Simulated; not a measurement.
# SiMo3C2: a trial structure relaxed

Aim: relax a trial structure of SiMo3C2 and see where it ends.

Method: DFT PBE, scalar-relativistic, plane waves, PAW.

## (1) The starting structure

Symmetry: P-62m, No. 189, hexagonal system. Conventional cell: a = 3.671 Å, b = 3.671 Å, c = 7.572 Å, α = 90.00°, β = 90.00°, γ = 120.00°. Si (site symmetry -62m) has 2 C at 2.77 Å as nearest neighbours. Around Mo (site symmetry m2m) lie 2 C at 1.59 Å. C (site symmetry 3m) is surrounded by 3 Mo at 1.59 Å.

Coordinates:

```
Si Mo C
1.0
     3.67075    0.00000    0.00000
    -1.83538    3.17896    0.00000
     0.00000    0.00000    7.57214
Si Mo C
1 3 2
Cartesian
  0.0000 0.0000 0.0000
  1.2172 0.0000 3.7861
  -0.6086 1.0541 3.7861
  1.2268 2.1248 3.7861
  0.0000 0.0000 4.8071
  0.0000 0.0000 2.7650
```

The cell is invented: random cell by space group and Wyckoff sites (P-62m, No. 189). Its size is a rough estimate.

## (2) The guess as it stands, on a coarse mesh

input.yaml

```yaml
crystal:
  lattice:
    - [3.67075186, 0.0, 0.0]
    - [-1.83537593, 3.17896436, 0.0]
    - [0.0, 0.0, 7.57213574]
  atoms:
    - { symbol: Si, position: [0.0, 0.0, 0.0] }
    - { symbol: Mo, position: [0.33159308, 0.0, 0.5] }
    - { symbol: Mo, position: [0.0, 0.33159308, 0.5] }
    - { symbol: Mo, position: [0.66840692, 0.66840692, 0.5] }
    - { symbol: C, position: [0.0, 0.0, 0.63484004] }
    - { symbol: C, position: [0.0, 0.0, 0.36515996] }
basis:
  ecutwfc: 420
kpoints:
  mp_grid: { grid: [6, 6, 2] }
hamiltonian:
  xc: pbe
scf:
  occupations: { method: gaussian, width: 0.1 }
  lower_state_search: "off"
output:
  forces: true
  stress: true
  eigenvalues: true
```

Run with:

```console
$ dft run input.yaml --threads 1 --pin off --max-ram 2560MiB --backend cpu --events-out ev --progress --plain --runs-dir out
```

Log, cut to the lines that bear on the results:

```text
Warning: RAYON_NUM_THREADS=1 ignored (pool sized by the plan → 1); use --threads N
[...]
Pseudopotentials: kind: paw
Pseudopotential: Si, paw, valence charge 4, recommended cutoff 420 eV (normal), Si.paw
Pseudopotential: Mo, paw, valence charge 14, recommended cutoff 420 eV (normal), Mo.paw
Pseudopotential: C, paw, valence charge 4, recommended cutoff 420 eV (normal), C.paw
Functional definition: PBE
[...]
Crystal: 6 atoms, lattice volume = 88.361 Å³
Basis set: ecut = 420 eV, 1729 PW (Γ), exchange–correlation on 50×50×108 points (8 copies of the dense FFT grid, shifted against one another)
Bands: 33, of which v1, the nominal top of the filled ones, is band 27 counted from 1 (26 counted from 0)
Symmetry: 12 space group operations
[...]
SCF converged after 8 iterations
Free energy (F): -15958.463342 eV
[...]
E sigma→0 (E₀):  -15958.455644 eV
Entropy (-TS):   -0.015397 eV (-2.566 meV/atom)
Fermi energy:    13.280435 eV
[...]
--- Forces (eV/Å), atoms counted from 1 ---
  atom   1  Si    -0.00000000     0.00000000     0.00000000
  atom   2  Mo    28.57625231     0.00000000     0.00000000
  atom   3  Mo   -14.28812615    24.74776044     0.00000000
  atom   4  Mo   -14.28812615   -24.74776044     0.00000000
  atom   5  C      0.00000000     0.00000000    33.99718543
  atom   6  C      0.00000000     0.00000000   -33.99718543
[...]
--- Stress (GPa, compression-positive) ---
      264.947545       0.000000       0.000000
        0.000000     264.947545       0.000000
        0.000000       0.000000     120.055836
  P = ⅓ Tr σ = 216.6503 GPa (2166.503 kbar)
--- Band table (eV; the first three rows and the last of 14) ---
[...]
```

It took 3.6 s on 1 thread of Arm Neoverse V2, shared host; peak memory 0.31 GiB.

From the probe: pressure 216.7 GPa, largest force 34.00 eV/Å, gap on this mesh none (metal). A guess like this is first relaxed loosely on the coarse mesh.

(Part 1 of 4 ends here.)
